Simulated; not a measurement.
# Zr: one candidate structure

Aim: relax Zr from this start, graphite type (P6_3/mmc, No. 194), and see where it ends.

Computed with an electronic-structure code (DFT r2SCAN, scalar-relativistic, plane waves, PAW, unless a step's input says otherwise).

### 1 Starting point

The structure is hexagonal, space group P6_3/mmc (No. 194). Conventional cell: a = 3.502 Å, b = 3.502 Å, c = 9.539 Å, α = 90.00°, β = 90.00°, γ = 120.00°. Zr (site symmetry -6m2) is surrounded by 3 Zr at 2.02 Å.

As a file:

```xyz
4
Lattice="3.5023 0.0000 0.0000 -1.7512 3.0331 0.0000 0.0000 0.0000 9.5388" Properties=species:S:1:pos:R:3 pbc="T T T"
Zr    0.0000    0.0000    2.3847
Zr    0.0000    0.0000    7.1541
Zr    0.0000    2.0221    7.1541
Zr    1.7512    1.0110    2.3847
```

### 2 Probe: one point at the start

Input file input.yaml:

```yaml
crystal:
  lattice:
    - [3.5023004988, 0.0, 0.0]
    - [-1.7511502494, 3.0330812036, 0.0]
    - [0.0, 0.0, 9.5387859114]
  atoms:
    - { symbol: Zr, position: [0.0, 0.0, 0.25] }
    - { symbol: Zr, position: [0.0, 0.0, 0.75] }
    - { symbol: Zr, position: [0.3333333333, 0.6666666667, 0.75] }
    - { symbol: Zr, position: [0.6666666667, 0.3333333333, 0.25] }
basis:
  ecutwfc: 500
kpoints:
  mp_grid: { grid: [6, 6, 2] }
hamiltonian:
  xc: r2scan
scf:
  occupations: { method: gaussian, width: 0.1 }
  lower_state_search: "off"
output:
  forces: true
  stress: true
  eigenvalues: true
```

Standard output, shortened:

```text
Warning: RAYON_NUM_THREADS=1 ignored (pool sized by the plan → 1); use --threads N
[...]
Pseudopotentials: kind: paw
Pseudopotential: Zr, paw, valence charge 12, recommended cutoff 500 eV (meta_gga), Zr.paw
Functional definition: r2SCAN
[...]
Crystal: 4 atoms, lattice volume = 101.328 Å³
Basis set: ecut = 500 eV, 2591 PW (Γ), exchange–correlation on 108×108×288 points (64 copies of the dense FFT grid, shifted against one another)
Bands: 29, of which v1, the nominal top of the filled ones, is band 24 counted from 1 (23 counted from 0)
Symmetry: 24 space group operations
Space group: P63/mmc (ITA 194), of the structure as read, at distance tolerance 4.7e-5 Å
k-points: 14 of 72
[...]
SCF converged after 10 iterations
Free energy (F): -16754.809638 eV
[...]
E sigma→0 (E₀):  -16754.791351 eV
Entropy (-TS):   -0.036575 eV (-9.144 meV/atom)
Fermi energy:    11.302071 eV
[...]
--- Forces (eV/Å), atoms counted from 1 ---
  atom   1  Zr     0.00000000    -0.00000000     0.00000000
  atom   2  Zr    -0.00000000     0.00000000     0.00000000
  atom   3  Zr     0.00000000    -0.00000000     0.00000000
  atom   4  Zr    -0.00000000     0.00000000     0.00000000
[...]
--- Stress (GPa, compression-positive) ---
      109.455345      -0.000000       0.000000
       -0.000000     109.455345       0.000000
        0.000000       0.000000      -7.538486
  P = ⅓ Tr σ = 70.4574 GPa (704.574 kbar)
--- Band table (eV; the first three rows and the last of 14) ---
[...]
```

Wall time 9.7 s (1 thread of an Arm CPU, shared host); peak memory 0.64 GiB.

The probe gives pressure 70.5 GPa, largest force 0.00 eV/Å, gap on this mesh none (metal). Stress or forces are large, so a loose relaxation on a coarse mesh comes first.

(Part 1 of 4 ends here.)
